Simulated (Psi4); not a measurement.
# BGeH4 (SMILES [BH2][GeH2]): UMP2/def2-TZVP (density fitting, density fitting for correlation, sweep point 3)

Aim: the vertical ionisation energy of BGeH4 at UMP2/def2-TZVP (density fitting, density fitting for correlation, sweep point 3), from 2 runs. The job is set up through a Python script.

The calculation is run with Psi4 1.11.

## (1) The molecule

The species is BGeH4 (6 atoms), meant as a doublet with charge 0. SMILES: `[BH2][GeH2]`. The shape comes from GFN2-xTB, which is rough for such elements, and wasn't checked as a minimum.

Bond lengths: B1–Ge2 1.922 Å, B1–H3 1.170 Å, B1–H4 1.169 Å, Ge2–H5 1.528 Å, Ge2–H6 1.528 Å. Angles: B1–Ge2–H5 129.8°, B1–Ge2–H6 129.7°, Ge2–B1–H3 119.3°, Ge2–B1–H4 119.1°, H5–Ge2–H6 100.4°, H3–B1–H4 121.6°.

## (2) The energy at UMP2/def2-TZVP (density fitting, density fitting for correlation, sweep point 3)

File bgeh4.py:

```python
import psi4

psi4.set_memory(1600000000)
psi4.set_num_threads(1)
psi4.set_output_file('run.log', False)

molecule = psi4.geometry("""
0 2
B     -0.012800    -1.089570     0.124830
Ge     0.012730     0.820130    -0.090400
H     -0.774610    -1.570630     0.870550
H      0.740510    -1.741390    -0.487720
H      0.891660     1.692480    -0.985930
H     -0.857490     1.888970     0.568670
units angstrom
symmetry c1
""")

options = {'basis': 'def2-TZVP', 'reference': 'uhf', 'puream': True, 'scf_type': 'df', 'num_frozen_docc': 0, 'maxiter': 150}
psi4.set_options(options)

energy_value = psi4.energy('mp2')
print('E =', round(energy_value, 9))
```

The run is started by

```console
$ python bgeh4.py
```

run.log (excerpt; [...] marks lines left out):

```text
[...]
  Running in c1 symmetry.
[...]
  Nuclear repulsion =   86.055500737404273
[...]
  Multiplicity = 2
[...]
  Nalpha       = 21
  Nbeta        = 20
[...]
    Number of basis functions: 103
[...]
   @DF-UHF iter   1: -2101.06994749075557   -3.12974e+00   2.65003e-02 DIIS/ADIIS
[...]
   @DF-UHF iter  14: -2102.32435909239121   -1.36424e-12   4.36784e-09 DIIS
[...]
   @S^2 Observed:                7.613386718E-01
[...]
    Orbital Energies [Eh]
    ---------------------
    Alpha Occupied:
       1A   -405.230932     2A    -52.140583     3A    -46.230800
       4A    -46.227242     5A    -46.226034     6A     -7.608746
       7A     -7.185328     8A     -5.166472     9A     -5.158228
      10A     -5.156313    11A     -1.636040    12A     -1.634213
      13A     -1.631799    14A     -1.629652    15A     -1.626386
      16A     -0.775259    17A     -0.653553    18A     -0.520304
      19A     -0.455144    20A     -0.445074    21A     -0.307848
    Alpha Virtual:
      22A      0.066947    23A      0.122715    24A      0.143773
      25A      0.157880    26A      0.184381    27A      0.188058
[...]
  @DF-UHF Final Energy: -2102.32435909239121
   => Energetics <=
    Nuclear Repulsion Energy =             86.0555007374042731
    One-Electron Energy =               -3101.8632105815631803
    Two-Electron Energy =                 913.4833507517680573
    Total Energy =                      -2102.3243590923912052
  UHF NO Occupations:
  HONO-2 :   19  A 1.9993963
  HONO-1 :   20  A 1.9957333
[...]
 Multipole Moments:
 ------------------------------------------------------------------------------------
     Multipole            Electronic (a.u.)      Nuclear  (a.u.)        Total (a.u.)
 ------------------------------------------------------------------------------------
 L = 1.  Multiply by 2.5417464519 to convert [e a0] to [Debye]
 Dipole X            :          0.0499256           -0.0478953            0.0020304
 Dipole Y            :          2.9440279           -2.7805672            0.1634607
 Dipole Z            :         -0.3203080            0.3010431           -0.0192649
 Magnitude           :                                                    0.1646046
[...]
```

Standard output:

```text
E = -2102.828984852
```

It took 3.9 s on 1 thread of Intel Xeon Platinum 8175M at 2.50GHz (Skylake/Cascade Lake), shared host; peak memory 0.26 GiB.

## (3) The singlet cation

File job.py:

```python
import psi4

psi4.set_memory('1600 MB')
psi4.set_num_threads(1)
psi4.core.set_output_file('psi4.out', False)

geom = psi4.geometry("""
1 1
B     -0.012800    -1.089570     0.124830
Ge     0.012730     0.820130    -0.090400
H     -0.774610    -1.570630     0.870550
H      0.740510    -1.741390    -0.487720
H      0.891660     1.692480    -0.985930
H     -0.857490     1.888970     0.568670
symmetry c1
""")

psi4.set_options({
    'puream': True,
    'scf_type': 'df',
    'num_frozen_docc': 0,
})

e_tot, wfn = psi4.energy('mp2/def2-TZVP', molecule=geom, return_wfn=True)
print(f'mp2/def2-TZVP energy: {e_tot:.10f} Eh')
for k, v in sorted(psi4.core.scalar_variables().items()):
    print(f'{k:45s} {v:18.10f}')
```

The run is started by

```console
$ python job.py
```

psi4.out (excerpt; [...] marks lines left out):

```text
[...]
  Running in c1 symmetry.
[...]
  Nuclear repulsion =   86.055500737404273
[...]
  Multiplicity = 1
[...]
  Nalpha       = 20
  Nbeta        = 20
[...]
    Number of basis functions: 103
[...]
   @DF-RHF iter   1: -2101.00288719876153   -3.06268e+00   2.53840e-02 DIIS/ADIIS
[...]
   @DF-RHF iter  11: -2102.04086599083530   -2.86491e-11   4.20558e-09 DIIS
[...]
    Orbital Energies [Eh]
    ---------------------
    Doubly Occupied:
       1A   -405.518915     2A    -52.428129     3A    -46.517649
       4A    -46.514077     5A    -46.513140     6A     -7.847894
       7A     -7.471503     8A     -5.452221     9A     -5.442214
      10A     -5.441598    11A     -1.927002    12A     -1.922276
      13A     -1.920284    14A     -1.911455    15A     -1.908913
      16A     -1.002443    17A     -0.878422    18A     -0.747091
      19A     -0.687691    20A     -0.687484
[...]
  @DF-RHF Final Energy: -2102.04086599083530
   => Energetics <=
    Nuclear Repulsion Energy =             86.0555007374042731
    One-Electron Energy =               -3090.7119279566309160
    Two-Electron Energy =                 902.6155612283914706
    Total Energy =                      -2102.0408659908353002
[...]
 Multipole Moments:
 ------------------------------------------------------------------------------------
     Multipole            Electronic (a.u.)      Nuclear  (a.u.)        Total (a.u.)
 ------------------------------------------------------------------------------------
 L = 1.  Multiply by 2.5417464519 to convert [e a0] to [Debye]
 Dipole X            :          0.0475022           -0.0478953           -0.0003930
 Dipole Y            :          2.4847010           -2.7805672           -0.2958663
 Dipole Z            :         -0.2645024            0.3010431            0.0365408
 Magnitude           :                                                    0.2981145
[...]
```

The script printed:

```text
mp2/def2-TZVP energy: -2102.5212731332 Eh
CURRENT CORRELATION ENERGY                         -0.4804071424
CURRENT ENERGY                                  -2102.5212731332
CURRENT REFERENCE ENERGY                        -2102.0408659908
CUSTOM SCS-MP2 CORRELATION ENERGY                  -0.4693060451
CUSTOM SCS-MP2 TOTAL ENERGY                     -2102.5101720359
DD SOLVATION ENERGY                                 0.0000000000
HF KINETIC ENERGY                                2102.2503420563
HF POTENTIAL ENERGY                             -4204.2912080471
HF TOTAL ENERGY                                 -2102.0408659908
HF VIRIAL RATIO                                     1.9999003563
MP2 CORRELATION ENERGY                             -0.4804071424
MP2 DOUBLES ENERGY                                 -0.4804071424
MP2 OPPOSITE-SPIN CORRELATION ENERGY               -0.3567349972
MP2 SAME-SPIN CORRELATION ENERGY                   -0.1236721452
MP2 SINGLES ENERGY                                 -0.0000000000
MP2 TOTAL ENERGY                                -2102.5212731332
NUCLEAR REPULSION ENERGY                           86.0555007374
ONE-ELECTRON ENERGY                             -3090.7119279566
PCM POLARIZATION ENERGY                             0.0000000000
PE ENERGY                                           0.0000000000
SCF ITERATION ENERGY                            -2102.0408659908
SCF ITERATIONS                                     11.0000000000
SCF TOTAL ENERGY                                -2102.0408659908
SCS-MP2 CORRELATION ENERGY                         -0.4693060451
SCS-MP2 TOTAL ENERGY                            -2102.5101720359
TWO-ELECTRON ENERGY                               902.6155612284
```

It took 3.3 s on 1 thread of Intel Xeon Platinum 8175M at 2.50GHz (Skylake/Cascade Lake), shared host; peak memory 0.26 GiB.

## (4) Outcome

Level: UMP2/def2-TZVP (density fitting, density fitting for correlation, sweep point 3).

| quantity | value |
| --- | --- |
| doublet BGeH4: total energy | -2102.82898 Eh |
| doublet BGeH4: HOMO energy (Hartree–Fock orbitals) (highest over α and β) | -8.38 eV |
| doublet BGeH4: LUMO energy (Hartree–Fock orbitals) (lowest over α and β) | 0.26 eV |
| doublet BGeH4: correlation energy | -504.6 mEh |
| doublet BGeH4: ⟨S²⟩ of the reference determinant | 0.761 |
| singlet cation: total energy | -2102.52127 Eh |
| singlet cation: HOMO energy (Hartree–Fock orbitals) | -18.71 eV |
| singlet cation: LUMO energy (Hartree–Fock orbitals) | -7.10 eV |
| singlet cation: HOMO–LUMO gap (Hartree–Fock orbitals) | 11.61 eV |
| singlet cation: correlation energy | -480.4 mEh |
| vertical ionisation energy (to the singlet cation) | 8.373 eV |

In words: The vertical ionisation energy comes to 8.37 eV (193 kcal/mol). Only the singlet of the ionised species was computed; a triplet could lie lower.
